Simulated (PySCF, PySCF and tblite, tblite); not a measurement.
**C6H11NO: a path driven as rotation about a bond, and NMR exchange**

Aim: the barrier and rate of rotation about a bond in C6H11NO (`CN/C(C)=C/C(C)=O`), and what it does to NMR lines.

Programs: PySCF 2.14.0 with density-fitted response routines of our own, and tblite 0.8.0. All values are computed, except where a source is named. Atoms count from 0 throughout.

### Step 1. The starting structure

19 atoms, charge 0, multiplicity 1; geometry from: force field or distance geometry start.

Bonds of the start (Å): C0–H10 1.11, C0–H8 1.09, C0–H9 1.09, C0–N1 1.45, C2–C3 1.52, C2–C4 1.34, C3–H12 1.11, C3–H13 1.10, C3–H14 1.09, C4–C5 1.49, C4–H15 1.08, C5–C6 1.51, C5–O7 1.24, C6–H16 1.10, C6–H17 1.09, C6–H18 1.10, N1–C2 1.41, N1–H11 1.01.

### Step 2. GFN2-xTB relaxation, start minimum

What the job is given:

```
{"job": {"xc": "GFN2-xTB", "basis": "xTB", "kind": "relax"}, "charge": 0, "multiplicity": 1}
C     -2.427200    -1.118100    -0.602500
N     -1.948700     0.027600     0.138500
C     -0.615900     0.471000     0.190900
C     -0.458900     1.896800     0.695800
C      0.429100    -0.287900    -0.154600
C      1.850200     0.154400    -0.166300
C      2.891800    -0.916200     0.033000
O      2.185900     1.327500    -0.357600
H     -2.253400    -0.983500    -1.671900
H     -1.963800    -2.043900    -0.264900
H     -3.516600    -1.221600    -0.445500
H     -2.627000     0.776800     0.222200
H     -1.278200     2.153100     1.399200
H      0.469400     2.019500     1.273500
H     -0.477300     2.608900    -0.125700
H      0.283700    -1.314200    -0.455500
H      3.688200    -0.531800     0.684000
H      3.301800    -1.216500    -0.932500
H      2.457000    -1.792700     0.532300
```

Command:

```bash
$ OMP_NUM_THREADS=1 python ens_run.py task.json out
```

The driver reads the study from task.json and runs its stages one after another.

The program printed:

```text
step      E/eV     max force
  0    -691.52692    1.687
  1    -691.58580    1.434
  2    -691.61680    0.364
  3    -691.63196    0.420
  4    -691.64944    0.345
  5    -691.65776    0.218
  6    -691.66413    0.197
  7    -691.67137    0.205
  8    -691.67630    0.167
  9    -691.68042    0.157
 10    -691.68444    0.185
 11    -691.68841    0.176
 12    -691.69155    0.128
 13    -691.69390    0.116
 14    -691.69610    0.109
 15    -691.69880    0.158
 16    -691.70196    0.181
 17    -691.70505    0.162
 18    -691.70783    0.138
 19    -691.71068    0.144
 20    -691.71417    0.173
 21    -691.71913    0.209
 22    -691.72613    0.239
 23    -691.73419    0.237
 24    -691.73988    0.190
 25    -691.74344    0.139
 26    -691.74717    0.182
 27    -691.74994    0.317
 28    -691.75328    0.194
 29    -691.75650    0.144
 30    -691.76271    0.249
 31    -691.76579    0.234
 32    -691.77144    0.145
 33    -691.77448    0.119
 34    -691.77589    0.185
 35    -691.77778    0.203
 36    -691.77869    0.134
 37    -691.77987    0.053
 38    -691.78034    0.066
 39    -691.78134    0.069
 40    -691.78196    0.073
 41    -691.78271    0.069
 42    -691.78339    0.066
 43    -691.78407    0.068
 44    -691.78470    0.051
 45    -691.78539    0.075
 46    -691.78612    0.093
 47    -691.78685    0.088
 48    -691.78754    0.090
 49    -691.78828    0.083
 50    -691.78917    0.067
 51    -691.79021    0.082
 52    -691.79118    0.088
 53    -691.79195    0.066
 54    -691.79249    0.046
 55    -691.79281    0.040
 56    -691.79299    0.037
 57    -691.79311    0.031
 58    -691.79323    0.027
 59    -691.79335    0.026
 60    -691.79344    0.029
 61    -691.79350    0.021
 62    -691.79356    0.019
 63    -691.79364    0.020
 64    -691.79375    0.024
 65    -691.79385    0.025
 66    -691.79393    0.019
 67    -691.79400    0.021
 68    -691.79409    0.020
 69    -691.79421    0.028
 70    -691.79435    0.033
 71    -691.79447    0.028
 72    -691.79456    0.026
 73    -691.79464    0.030
 74    -691.79471    0.028
 75    -691.79480    0.028
 76    -691.79490    0.032
 77    -691.79501    0.033
 78    -691.79514    0.026
 79    -691.79527    0.025
 80    -691.79539    0.031
 81    -691.79551    0.026
 82    -691.79561    0.018
 83    -691.79569    0.019
 84    -691.79575    0.017
 85    -691.79580    0.020
 86    -691.79584    0.026
 87    -691.79589    0.022
 88    -691.79593    0.015
 89    -691.79598    0.020
 90    -691.79602    0.022
 91    -691.79609    0.024
 92    -691.79617    0.027
 93    -691.79629    0.034
 94    -691.79643    0.035
 95    -691.79657    0.033
 96    -691.79670    0.033
 97    -691.79682    0.035
 98    -691.79697    0.037
 99    -691.79713    0.041
100    -691.79725    0.020
101    -691.79733    0.020
102    -691.79741    0.023
103    -691.79749    0.021
104    -691.79755    0.022
105    -691.79759    0.013
106    -691.79760    0.010
107    -691.79761    0.008
108    -691.79761    0.007
109    -691.79762    0.006
110    -691.79763    0.008
111    -691.79764    0.009
112    -691.79765    0.007
113    -691.79766    0.009
114    -691.79767    0.009
115    -691.79768    0.009
116    -691.79770    0.012
117    -691.79772    0.012
118    -691.79775    0.013
119    -691.79779    0.016
120    -691.79783    0.016
121    -691.79788    0.016
122    -691.79792    0.021
123    -691.79796    0.019
124    -691.79800    0.015
125    -691.79804    0.016
126    -691.79808    0.016
127    -691.79812    0.020
128    -691.79816    0.017
129    -691.79819    0.012
130    -691.79822    0.011
131    -691.79823    0.011
132    -691.79825    0.013
133    -691.79827    0.010
134    -691.79830    0.009
135    -691.79832    0.009
136    -691.79834    0.013
137    -691.79836    0.015
138    -691.79838    0.011
139    -691.79840    0.009
140    -691.79841    0.010
141    -691.79842    0.009
142    -691.79844    0.007
143    -691.79845    0.007
144    -691.79846    0.008
145    -691.79847    0.007
146    -691.79848    0.008
147    -691.79850    0.007
148    -691.79851    0.010
149    -691.79852    0.011
150    -691.79853    0.011
151    -691.79855    0.013
152    -691.79857    0.013
153    -691.79859    0.011
154    -691.79861    0.014
155    -691.79864    0.016
156    -691.79867    0.017
157    -691.79869    0.017
158    -691.79872    0.011
159    -691.79875    0.017
160    -691.79877    0.014
161    -691.79880    0.019
162    -691.79883    0.017
163    -691.79885    0.014
164    -691.79887    0.010
165    -691.79889    0.010
166    -691.79890    0.011
167    -691.79891    0.011
168    -691.79893    0.008
169    -691.79894    0.011
170    -691.79895    0.008
171    -691.79896    0.009
172    -691.79897    0.006
173    -691.79898    0.009
174    -691.79899    0.007
175    -691.79899    0.006
176    -691.79900    0.005
177    -691.79900    0.003
178    -691.79900    0.002
```

Gain 0.272 eV; displacement 0.41 Å root mean square.

### Step 3. Relaxed scan, rotation

What the job is given:

```
{"job": {"xc": "GFN2-xTB", "basis": "xTB", "coordinate": [["t", [2, 4, 5, 6], 0.25], ["t", [2, 4, 5, 7], 0.25], ["t", [15, 4, 5, 6], 0.25], ["t", [15, 4, 5, 7], 0.25]], "kind": "drive"}, "charge": 0, "multiplicity": 1}
C     -2.265809    -1.137729    -0.593403
N     -1.901495     0.161293    -0.092753
C     -0.634442     0.580038     0.148415
C     -0.548185     1.990866     0.636951
C      0.446193    -0.225032    -0.036200
C      1.825916     0.121657     0.205163
C      2.793817    -1.009621    -0.099885
O      2.240437     1.196554     0.612352
H     -1.829613    -1.318331    -1.580562
H     -1.922834    -1.923748     0.084487
H     -3.348210    -1.198129    -0.674577
H     -2.638070     0.835034     0.031805
H     -1.130530     2.107168     1.550460
H      0.487085     2.248510     0.835879
H     -0.948440     2.671518    -0.114139
H      0.286265    -1.229831    -0.396387
H      3.811623    -0.685577     0.099358
H      2.704955    -1.302037    -1.144147
H      2.561533    -1.873352     0.519723
```

The program printed:

```text
point  coordinate     E/eV
  0     14.600     -691.77752
  1     29.200     -691.71074
  2     44.000     -691.61016
  3     59.000     -691.49479
  4     74.400     -691.40343
  5     89.900     -691.36803
  6    105.300     -691.38632
  7    120.400     -691.43482
  8    135.400     -691.50200
  9    150.200     -691.55188
 10    165.000     -691.57498
 11    179.900     -691.58059
```

The highest point is number 5, 9.4 kcal/mol above the first.

### Step 4. Nudged elastic band, leg 1

Changed since step 3:

```diff
@@ -1,2 +1,2 @@
-{"job": {"xc": "GFN2-xTB", "basis": "xTB", "coordinate": [["t", [2, 4, 5, 6], 0.25], ["t", [2, 4, 5, 7], 0.25], ["t", [15, 4, 5, 6], 0.25], ["t", [15, 4, 5, 7], 0.25]], "kind": "drive"}, "charge": 0, "multiplicity": 1}
+{"job": {"xc": "GFN2-xTB", "basis": "xTB", "kind": "neb"}, "charge": 0, "multiplicity": 1}
 C     -2.265809    -1.137729    -0.593403
```

The program printed:

```text
image   E - E0 / eV
  0       0.0000
  1       0.1152
  2       0.3520
  3       0.4110
  4       0.3027
  5       0.2322
  6       0.2149
```

The highest point is number 3, 9.5 kcal/mol above the first.

### Step 5. Saddle search, leg 1

What the job is given:

```
{"job": {"xc": "GFN2-xTB", "basis": "xTB", "kind": "saddle"}, "charge": 0, "multiplicity": 1}
C     -2.409198    -1.152664    -0.426787
N     -1.897025     0.156693    -0.110224
C     -0.560883     0.359799     0.167068
C     -0.155639     1.805952     0.147116
C      0.279179    -0.619157     0.524738
C      1.707663    -0.429870     0.871612
C      2.621826    -0.242157    -0.322236
O      2.135060    -0.511944     1.998568
H     -1.881210    -1.616475    -1.269985
H     -2.310021    -1.804657     0.442091
H     -3.464868    -1.070002    -0.674791
H     -2.341912     0.919374    -0.597049
H     -0.796847     2.369579     0.824141
H      0.871651     1.924586     0.476094
H     -0.263382     2.228980    -0.852294
H     -0.068057    -1.632922     0.650681
H      3.575865     0.180271    -0.017285
H      2.155099     0.366975    -1.090205
H      2.802699    -1.232362    -0.741254
```

The program printed:

```text
step      E/eV     max force
  0    -691.38803   0.0453
  1    -691.38227   0.1092
  2    -691.38630   0.0440
  3    -691.38352   0.0401
  4    -691.37953   0.1260
  5    -691.38221   0.0325
  6    -691.38006   0.0320
  7    -691.37744   0.0941
  8    -691.37903   0.0239
  9    -691.37782   0.0332
 10    -691.37685   0.0453
 11    -691.37646   0.0300
 12    -691.37646   0.0073
 13    -691.37646   0.0022
lowest wavenumbers (cm-1): -101.1 84.0 100.2 120.2 147.8 155.7
```

Point group C1; 1 imaginary mode, 101i cm⁻¹, carried by O7, C6, C3. Steps downhill from it reached both ends.

### Step 6. Shieldings, start: BP86/pcSseg-1

What the job is given:

```
{"job": {"kind": "nmr", "xc": "BP86", "basis": "pcSseg-1", "pop": false}, "charge": 0, "multiplicity": 1}
C     -2.265809    -1.137729    -0.593403
N     -1.901495     0.161293    -0.092753
C     -0.634442     0.580038     0.148415
C     -0.548185     1.990866     0.636951
C      0.446193    -0.225032    -0.036200
C      1.825916     0.121657     0.205163
C      2.793817    -1.009621    -0.099885
O      2.240437     1.196554     0.612352
H     -1.829613    -1.318331    -1.580562
H     -1.922834    -1.923748     0.084487
H     -3.348210    -1.198129    -0.674577
H     -2.638070     0.835034     0.031805
H     -1.130530     2.107168     1.550460
H      0.487085     2.248510     0.835879
H     -0.948440     2.671518    -0.114139
H      0.286265    -1.229831    -0.396387
H      3.811623    -0.685577     0.099358
H      2.704955    -1.302037    -1.144147
H      2.561533    -1.873352     0.519723
```

The program printed:

```text
coarse grid: 15488 points
cycle   1  E = -364.8911635351  dE =  9.273e-01  |g| = 1.002e+00  |ddm| = 3.948e+00
cycle   2  E = -361.3151257826  dE =  3.576e+00  |g| = 3.041e+00  |ddm| = 7.991e+00
cycle   3  E = -364.7436399498  dE = -3.429e+00  |g| = 1.119e+00  |ddm| = 8.000e+00
cycle   4  E = -365.0943109064  dE = -3.507e-01  |g| = 2.835e-01  |ddm| = 1.077e+00
cycle   5  E = -365.0892931046  dE =  5.018e-03  |g| = 3.306e-01  |ddm| = 4.909e-01
cycle   6  E = -365.1130452813  dE = -2.375e-02  |g| = 9.221e-02  |ddm| = 3.315e-01
cycle   7  E = -365.1146692525  dE = -1.624e-03  |g| = 3.570e-02  |ddm| = 1.269e-01
cycle   8  E = -365.1149805316  dE = -3.113e-04  |g| = 9.804e-03  |ddm| = 3.479e-02
cycle   9  E = -365.1149959511  dE = -1.542e-05  |g| = 5.683e-03  |ddm| = 1.105e-02
cycle  10  E = -365.1150042481  dE = -8.297e-06  |g| = 1.694e-03  |ddm| = 6.150e-03
final grid: 148544 points
cycle  11  E = -365.1936830499  dE = -8.518e-05  |g| = 7.538e-03  |ddm| = 6.481e-02
cycle  12  E = -365.1936430020  dE =  4.005e-05  |g| = 1.510e-02  |ddm| = 1.893e-02
cycle  13  E = -365.1936907804  dE = -4.778e-05  |g| = 5.055e-03  |ddm| = 1.830e-02
cycle  14  E = -365.1936966882  dE = -5.908e-06  |g| = 4.277e-04  |ddm| = 5.805e-03
cycle  15  E = -365.1936967386  dE = -5.040e-08  |g| = 1.508e-04  |ddm| = 7.632e-04
cycle  16  E = -365.1936967431  dE = -4.543e-09  |g| = 6.488e-05  |ddm| = 1.648e-04
cycle  17  E = -365.1936967440  dE = -8.595e-10  |g| = 2.420e-05  |ddm| = 7.817e-05
converged SCF energy = -365.1936967440

GIAO shielding tensors (ppm)
atom      isotropic    diamagn.    paramagn.     s11        s22        s33       span
  0 C      150.536     246.396     -95.860    124.524    146.812    180.273     55.749
  1 N      155.395     327.398    -172.003    103.621    153.366    209.197    105.576
  2 C       25.142     257.655    -232.513    -60.205      1.848    133.782    193.987
  3 C      166.764     250.226     -83.461    149.687    161.832    188.773     39.086
  4 C       88.018     262.763    -174.746     12.696     99.077    152.280    139.583
  5 C       -9.451     245.348    -254.799    -87.476    -35.492     94.615    182.091
  6 C      147.067     252.767    -105.700    117.935    136.897    186.369     68.434
  7 O     -220.767     403.164    -623.931   -717.801   -290.050    345.548   1063.349
  8 H       28.777      30.636      -1.859     25.105     26.353     34.872      9.766
  9 H       28.732      30.754      -2.022     25.177     26.361     34.658      9.481
 10 H       28.889      27.801       1.088     24.646     27.450     34.571      9.925
 11 H       28.487      34.910      -6.422     20.707     30.757     33.998     13.291
 12 H       30.484      30.204       0.279     26.568     28.819     36.064      9.495
 13 H       25.984      30.720      -4.736     17.869     26.124     33.960     16.091
 14 H       30.477      30.224       0.254     26.630     28.712     36.091      9.460
 15 H       26.747      38.459     -11.712     22.819     23.830     33.593     10.774
 16 H       30.086      28.408       1.678     27.253     28.447     34.558      7.306
 17 H       29.320      30.320      -1.000     26.149     29.422     32.389      6.239
 18 H       29.314      30.308      -0.994     26.140     29.411     32.390      6.249
```

Run time: 59 s. Hardware: 1 thread of Intel Xeon Platinum 8259CL at 2.50GHz, shared host; peak memory 0.69 GiB.

In short: HOMO -4.96 eV, LUMO -1.51 eV; dipole 5.28 D.

[end of part 1 of 3]
